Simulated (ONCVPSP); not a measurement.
# Pseudopotential generation for iron: ONCV, PBEsol

Task: generate the file, and judge it by its errors in other configurations, its logarithmic derivatives, its ghosts and its cutoff.

The numbers are computed with ONCVPSP 4.0.1 (PBEsol, scalar-relativistic, spin-unpolarised reference atom).

## (1) Settings

The settings as typed:

```
element                 : iron (Fe, Z = 26)
type                    : optimised norm-conserving Vanderbilt (ONCV)
frozen core             : [Ne]
valence charge          : 16
reference configuration : 3s2 3p6 3d6 4s2
partial waves           : 3s+4s: rc 1.25 bohr, ncon 4, nbas 9, qcut 11.5 1/bohr, 2 projectors; 3p: rc 0.90 bohr, ncon 4, nbas 8, qcut 7.4 1/bohr, 2 projectors, debl 1.7 Ha; 3d: rc 1.20 bohr, ncon 4, nbas 8, qcut 13.9 1/bohr, 1 projector
local potential         : polynomial inside 0.55 bohr (lpopt 5, dvloc0 0 Ha)
core correction         : Teter function, fcfact 5.5, rcfact 1.6
```

An earlier all-electron run gives the scale for the radii.

All-electron outer shells of the reference configuration (PBEsol, scalar-relativistic, ld1.x):

```tsv
shell	level (eV)	outermost node (bohr)	outermost maximum (bohr)
2p	-697.99	–	0.18
3s	-93.77	0.33	0.70
3p	-59.92	0.30	0.72
3d	-7.53	–	0.71
4s	-5.31	1.00	2.41
4p	-1.30	1.10	3.29
```

## (2) Generating the potential

The input, Fe.dat:

```
# ATOM AND REFERENCE CONFIGURATION
# atsym  z   nc   nv     iexc    psfile
  Fe 26.00    3    4  -116133      upf
#
#   n    l    f
    1    0    2.00
    2    0    2.00
    2    1    6.00
    3    0    2.00
    3    1    6.00
    3    2    6.00
    4    0    2.00
#
# PSEUDOPOTENTIAL AND OPTIMIZATION
# lmax
    2
#
#   l,   rc,      ep,       ncon, nbas, qcut
    0    1.25    0.00    4    9   11.50
    1    0.90    0.00    4    8    7.40
    2    1.20    0.00    4    8   13.90
#
# LOCAL POTENTIAL
# lloc, lpopt,  rc(5),   dvloc0
    4    5    0.55    0.00
#
# VANDERBILT-KLEINMAN-BYLANDER PROJECTORs
# l, nproj, debl
    0    2    3.70
    1    2    1.70
    2    1    3.10
#
# MODEL CORE CHARGE
# icmod, fcfact, rcfact
    3    5.50    1.60
#
# LOG DERIVATIVE ANALYSIS
# epsh1, epsh2, depsh
   -5.00    5.00    0.04
#
# OUTPUT GRID
# rlmax, drl
    6.00    0.01
#
# TEST CONFIGURATIONS
# ncnf
    4
# nvcnf
#   n    l    f
    4
    3    0    2.00
    3    1    6.00
    3    2    6.00
    4    0    1.00
#
    4
    3    0    2.00
    3    1    6.00
    3    2    6.00
    4    0    0.00
#
    4
    3    0    2.00
    3    1    6.00
    3    2    5.00
    4    0    0.00
#
    4
    3    0    2.00
    3    1    6.00
    3    2    6.00
    4    0    1.50
#
```

The run is started by

```
$ oncvpsp.x < Fe.dat > Fe.out
```

What the program wrote to Fe.out (without the consistency checks and plot data):

```text
ONCVPSP  (Optimized Norm-Conservinng Vanderbilt PSeudopotential)
scalar-relativistic version 4.0.1

#   n    l    f        energy (Ha)
    1    0    2.00    -2.5693999E+02
    2    0    2.00    -3.0091854E+01
    2    1    6.00    -2.5650822E+01
    3    0    2.00    -3.4458496E+00
    3    1    6.00    -2.2021766E+00
    3    2    6.00    -2.7670153E-01
    4    0    2.00    -1.9517115E-01

Reference configufation results
  iterations    30
  all-electron total energy (Ha)   -1.27126255D+03

Begin loop to  construct optimized pseudo wave functions
and semi-local pseudopoentials for all angular momenta

Calculating optimized projector #   1

 for l=   0

    Fraction of norm inside rc  0.914688
    Optimizing pswf for qcut=  11.50 a_B^-1,  ecut=  66.09 Ha
    Residual kinetic energy error=  6.15D-08 Ha

    Energy error per electron        Cutoff
         Ha          eV             Ha
         0.01000     0.27211       31.19
         0.00100     0.02721       41.10
         0.00010     0.00272       48.97
         0.00001     0.00027       55.33

Calculating optimized projector #   2

 for l=   0

    Fraction of norm inside rc  0.033598
    Optimizing pswf for qcut=  11.50 a_B^-1,  ecut=  66.09 Ha
    Residual kinetic energy error=  3.35D-08 Ha

    Energy error per electron        Cutoff
         Ha          eV             Ha
         0.01000     0.27211       19.24
         0.00100     0.02721       33.79
         0.00010     0.00272       44.05
         0.00001     0.00027       52.06

WARNING wellstate: negative energy specified for n= 4 l=  1
WARNING scattering state with energy  0.25000000
WARNING will be used for the first projector

   Wellstate for l =  1  n =  4
     eigenvalue =   0.2500
     asymptotic potential =   0.7500
     half-point radius =  3.3431

Calculating optimized projector #   1

 for l=   1

    Fraction of norm inside rc  0.605597
    Optimizing pswf for qcut=   7.38 a_B^-1,  ecut=  27.27 Ha
    Residual kinetic energy error=  3.70D-03 Ha

    Energy error per electron        Cutoff
         Ha          eV             Ha
         0.01000     0.27211       24.42
         0.00100     0.02721       32.95
         0.00010     0.00272       93.86
         0.00001     0.00027      235.61

Calculating optimized projector #   2

 for l=   1

    Fraction of norm inside rc  0.046748
    Optimizing pswf for qcut=   7.38 a_B^-1,  ecut=  27.27 Ha
    Residual kinetic energy error=  7.68D-04 Ha

    Energy error per electron        Cutoff
         Ha          eV             Ha
         0.01000     0.27211       19.30
         0.00100     0.02721       26.35
         0.00010     0.00272       45.84
         0.00001     0.00027       98.50

Calculating optimized projector #   1

 for l=   2

    Fraction of norm inside rc  0.642517
    Optimizing pswf for qcut=  13.91 a_B^-1,  ecut=  96.68 Ha
    Residual kinetic energy error=  4.69D-07 Ha

    Energy error per electron        Cutoff
         Ha          eV             Ha
         0.01000     0.27211       57.85
         0.00100     0.02721       69.87
         0.00010     0.00272       79.47
         0.00001     0.00027       87.01

Construct Vanderbilt / Kleinmman-Bylander projectors

B matrix Hermiticity error, ll=   0
   1   2    3.0572E-04

  Orthonormal projector coefficients  2.8197E+01  2.8078E+00

B matrix Hermiticity error, ll=   1
   1   2    2.8399E-04

  Orthonormal projector coefficients  1.7441E+01  2.0967E+00

Model core correction analysis
  based on d2Exc/dn_idn_j

d2excae - all-electron derivatives

   -4.217296D-02   -3.918022D-02   -2.825018D-02   -1.984781D-03
   -3.918045D-02   -3.754580D-02   -2.792542D-02   -2.421053D-03
   -2.825064D-02   -2.792568D-02   -2.561222D-02   -7.408759D-03
   -1.984731D-03   -2.420907D-03   -7.406860D-03   -3.176022D-02

d2excps - pseudofunction derivatives with no core correction

   -4.521341D-02   -4.124520D-02   -3.138831D-02   -2.260730D-03
   -4.124567D-02   -3.936525D-02   -3.105791D-02   -2.564212D-03
   -3.138881D-02   -3.105814D-02   -2.747660D-02   -7.551491D-03
   -2.260652D-03   -2.564068D-03   -7.549597D-03   -3.177916D-02

rms 2nd derivative error    2.001796E-03

rmatch, rhocmatch    0.4144   42.3443

Teter function model core charge with specified parameters

d2excps - pseudofunction derivatives with core correction

   -3.689005D-02   -3.559595D-02   -2.769564D-02   -1.704410D-03
   -3.559598D-02   -3.484530D-02   -2.787454D-02   -2.191139D-03
   -2.769586D-02   -2.787472D-02   -2.511612D-02   -7.312642D-03
   -1.704329D-03   -2.190976D-03   -7.310741D-03   -3.174280D-02

rms 2nd derivative error    1.969224E-03

Pseudoatom total energy -123.582416

Diagnostic tests using Vanderbilt-Kleinman-Bylander pseudopotentials
  1 or more projectors used as specified by nproj input data

   l    rcore       rmatch      e in        delta e   norm test  slope test

   0   1.2532997   1.2913526  -3.4458496   0.0000003   1.0001724   1.0001679
   0   1.2532997   1.2913526  -0.1951712   0.0000059   1.0000546   1.0000465

   1   0.9019158   0.9292999  -2.2021766  -0.0000486   1.0001675   1.0002262
   1   0.9019158   0.9292999   0.2500000   0.0000111   1.0004019   1.0004019

   2   1.2019020   1.2383944  -0.2767015  -0.0000011   1.0000007   1.0000091

 Testing for bound ghosts
   n   l    E NL Schr. Eq   E Basis Diag.   E Cutoff

   1   0       -3.445849       -3.445843    222.85
   2   0       -0.195165       -0.002534    222.85

   2   1       -2.202225       -2.198240    371.30

   3   2       -0.276703       -0.265441    178.53

 Testing for highly-localized positive-energy ghosts
       l    <radius>/rc     E Basis Diag.   E Cutoff

       0        0.450023       10.046941    222.85  WARNING - GHOST(+)

Test configuration 0

   n   l     f        eae           eps        diff
   1   0  2.0000 -256.93999139
   2   0  2.0000  -30.09185367
   2   1  6.0000  -25.65082166
   3   0  2.0000   -3.44584960   -3.44584928    3.24D-07
   3   1  6.0000   -2.20217663   -2.20222524   -4.86D-05
   3   2  6.0000   -0.27670153   -0.27670266   -1.13D-06
   4   0  2.0000   -0.19517115   -0.19516523    5.92D-06

    Total energies and differences
      AE_ref= -1.27126255D+03  AE_tst= -1.27126255D+03  dif=  0.00D+00
      PS_ref= -1.23582416D+02  PS_tst= -1.23582416D+02  dif=  7.39D-13
      PSP excitation error= -7.39D-13

Test configuration 1

   n   l     f        eae           eps        diff
   1   0  2.0000 -257.25570167
   2   0  2.0000  -30.40051449
   2   1  6.0000  -25.96007877
   3   0  2.0000   -3.75938055   -3.75928527    9.53D-05
   3   1  6.0000   -2.51620227   -2.51613678    6.55D-05
   3   2  6.0000   -0.58740719   -0.58751623   -1.09D-04
   4   0  1.0000   -0.45300999   -0.45296381    4.62D-05

    Total energies and differences
      AE_ref= -1.27126255D+03  AE_tst= -1.27094116D+03  dif=  3.21D-01
      PS_ref= -1.23582416D+02  PS_tst= -1.23261019D+02  dif=  3.21D-01
      PSP excitation error= -6.88D-06

Test configuration 2

   n   l     f        eae           eps        diff
   1   0  2.0000 -257.62357978
   2   0  2.0000  -30.75760549
   2   1  6.0000  -26.31807394
   3   0  2.0000   -4.12224129   -4.12211676    1.25D-04
   3   1  6.0000   -2.87930493   -2.87914476    1.60D-04
   3   2  6.0000   -0.94389686   -0.94421191   -3.15D-04

    Total energies and differences
      AE_ref= -1.27126255D+03  AE_tst= -1.27034890D+03  dif=  9.14D-01
      PS_ref= -1.23582416D+02  PS_tst= -1.22668787D+02  dif=  9.14D-01
      PSP excitation error=  2.17D-05

Test configuration 3

   n   l     f        eae           eps        diff
   1   0  2.0000 -258.33564413
   2   0  2.0000  -31.49281204
   2   1  6.0000  -27.05119419
   3   0  2.0000   -4.80932649   -4.81114614   -1.82D-03
   3   1  6.0000   -3.55721742   -3.55835362   -1.14D-03
   3   2  5.0000   -1.58674070   -1.58666281    7.79D-05

    Total energies and differences
      AE_ref= -1.27126255D+03  AE_tst= -1.26909254D+03  dif=  2.17D+00
      PS_ref= -1.23582416D+02  PS_tst= -1.21412140D+02  dif=  2.17D+00
      PSP excitation error= -2.58D-04

Test configuration 4

   n   l     f        eae           eps        diff
   1   0  2.0000 -257.09052646
   2   0  2.0000  -30.23933178
   2   1  6.0000  -25.79855845
   3   0  2.0000   -3.59562685   -3.59557459    5.23D-05
   3   1  6.0000   -2.35221085   -2.35220342    7.43D-06
   3   2  6.0000   -0.42543556   -0.42548191   -4.63D-05
   4   0  1.5000   -0.32009245   -0.32007095    2.15D-05

    Total energies and differences
      AE_ref= -1.27126255D+03  AE_tst= -1.27113414D+03  dif=  1.28D-01
      PS_ref= -1.23582416D+02  PS_tst= -1.23454001D+02  dif=  1.28D-01
      PSP excitation error= -4.81D-06
```

Wall time 3.5 s (1 thread of Intel Xeon 6975P-C, shared host).

The projector energies used in the p channel were -2.202, 0.250 Ha; the program set a typed value aside.

Partial waves on a coarse radial grid (AE all-electron, PS pseudo):

```csv
r (bohr),3s AE,3s PS,3d AE,3d PS
0.062,0.1549,0.1005,0.0222,0.0043
0.125,-0.4644,0.2086,0.1136,0.0333
0.188,-0.6580,0.3268,0.2523,0.1041
0.250,-0.4693,0.4543,0.4023,0.2188
0.312,-0.1017,0.5904,0.5433,0.3689
0.375,0.3031,0.7312,0.6656,0.5377
0.438,0.6568,0.8661,0.7624,0.6994
0.500,0.9220,0.9837,0.8329,0.8313
0.562,1.1007,1.0780,0.8806,0.9241
0.625,1.2024,1.1437,0.9088,0.9755
0.688,1.2390,1.1758,0.9203,0.9891
0.750,1.2273,1.1751,0.9189,0.9760
0.812,1.1822,1.1456,0.9078,0.9476
0.875,1.1138,1.0918,0.8892,0.9123
0.938,1.0319,1.0205,0.8653,0.8762
1.000,0.9450,0.9400,0.8383,0.8422
1.062,0.8567,0.8549,0.8089,0.8099
1.125,0.7689,0.7684,0.7777,0.7778
1.188,0.6852,0.6851,0.7459,0.7459
1.250,0.6083,0.6082,0.7144,0.7144
1.312,0.5375,0.5374,0.6833,0.6833
1.375,0.4720,0.4720,0.6523,0.6523
1.438,0.4131,0.4130,0.6221,0.6221
1.500,0.3611,0.3611,0.5933,0.5933
1.562,0.3150,0.3149,0.5656,0.5656
1.625,0.2735,0.2734,0.5385,0.5385
```

Densities times 4π (e/bohr³); a dash where the program caps the true core:

```csv
r (bohr),pseudo valence,true core,model core
0.062,6.509,–,226.5
0.188,15.23,–,180.3
0.312,30.94,191.6,113.8
0.438,43.9,29.6,54.86
0.562,44.54,4.288,19.74
0.688,35.29,0.5808,4.689
0.812,23.82,0.08008,0.6177
0.938,14.68,0.01069,0.01592
1.062,8.916,0.001486,0.003877
1.188,5.388,0.0002028,0.002506
1.312,3.34,2.873e-05,1.805e-05
1.438,2.121,4.011e-06,0.0002176
1.562,1.412,5.598e-07,7.143e-05
```

## (3) The configuration tests of the same run

The tests as a table, with energies relative to 3s2 3p6 3d6 4s2.

```csv
valence configuration,charge,ΔE all-electron (eV),error AE − PS (meV)
3s2 3p6 3d6 4s1,+1,8.745,-0.2
3s2 3p6 3d6 4s0,+2,24.862,+0.6
3s2 3p6 3d5 4s0,+3,59.049,-7.0
3s2 3p6 3d6 4s1.5,+0.5,3.494,-0.1
```

## (4) Does it scatter like the atom?

Taken from the files of the generation run. The phase is arctan(r·R′/R) of the radial function R, unwrapped, with energies in Ha. A pole is an energy at which the radial function vanishes at the test radius. The pseudo phase is shifted by a multiple of π to meet the all-electron one at the reference energy. Levels narrower than the energy grid can be missing from the poles. The last column is the largest difference on the grid between −0.5 and +0.5 Ha.

| channel | radius (bohr) | reference (Ha) | poles AE | poles PS | window around the reference with phases within 0.05 rad (Ha) | largest difference near zero (rad) |
| --- | --- | --- | --- | --- | --- | --- |
| s | 1.27 | -0.20 | -2.52 | -2.52 | the whole range | 0.000 |
| p | 0.91 | -2.20 | 2.79 | 2.79 | the whole range | 0.000 |
| d | 1.22 | -0.28 | 1.15 | 1.18 | below 3.3 | 0.001 |

Phases (rad) along the scan:

```csv
E (Ha),d AE,d PS,p AE,p PS
-4.96,1.200,1.201,0.136,0.136
-4.48,1.169,1.170,-0.126,-0.127
-4.00,1.129,1.131,-0.396,-0.396
-3.52,1.077,1.079,-0.637,-0.637
-3.04,1.004,1.007,-0.835,-0.835
-2.56,0.896,0.900,-0.988,-0.988
-2.08,0.718,0.723,-1.106,-1.106
-1.60,0.397,0.403,-1.198,-1.198
-1.12,-0.159,-0.154,-1.272,-1.272
-0.64,-0.765,-0.764,-1.331,-1.331
-0.16,-1.147,-1.147,-1.380,-1.380
0.32,-1.362,-1.360,-1.422,-1.422
0.80,-1.497,-1.494,-1.458,-1.458
1.28,-1.595,-1.589,-1.490,-1.490
1.76,-1.677,-1.666,-1.518,-1.518
2.24,-1.754,-1.737,-1.544,-1.544
2.72,-1.836,-1.808,-1.567,-1.567
3.20,-1.933,-1.888,-1.590,-1.590
3.68,-2.062,-1.985,-1.611,-1.611
4.16,-2.253,-2.114,-1.631,-1.632
4.64,-2.557,-2.301,-1.652,-1.652
```

## (5) Convergence and ghost test

Read off the output, the cutoffs (Ha) at which the residual kinetic energy of the hardest occupied pseudo-wave falls to 1 and 0.1 mHa per electron: 70 Ha and 94 Ha.

The program's own ghost test: no bound ghost flagged; GHOST(+) flagged for s at 273.4 eV.

Cutoff (Ha) at which the first wave of each channel reaches a given error (Ha per electron):

```csv
error,s,p,d
1.0e-02,31.2,24.4,57.8
3.2e-03,36.5,27.7,64.1
1.0e-03,41.1,32.9,69.9
3.2e-04,45.3,53.8,75.1
1.0e-04,49.0,93.9,79.5
3.2e-05,52.2,159.6,83.6
1.0e-05,55.3,235.6,87.0
```

## (6) What came out

```
                                                quantity                          value
  cutoffs for 1 and 0.1 mHa per electron, occupied waves                70 Ha and 94 Ha
                                            bound ghosts                     none found
                                          GHOST(+) flags                    s at 273 eV
                            largest test error (AE − PS)  -7.0 meV, for 3s2 3p6 3d5 4s0
largest phase difference near zero energy, channels read                      0.001 rad
 rms error of d²Exc/dn², without and with the model core              2.00 and 1.97 mHa
                 projector energies reset by the program            p: -2.202, 0.250 Ha
```

In words: By total energies transferability is good: the largest error is 7.0 meV on 59.0 eV, for 3s2 3p6 3d5 4s0. By its cutoff, 70 Ha for the looser tolerance, it is very hard. At the looser tolerance the 3d wave is the slowest; 3s needs 41 Ha. The program's ghost test flags no bound state. Near zero energy the phases of the channels with partial waves agree within 0.001 rad. The program also flags highly localised states, GHOST(+) (s). All of this concerns the isolated atom, not yet a solid.
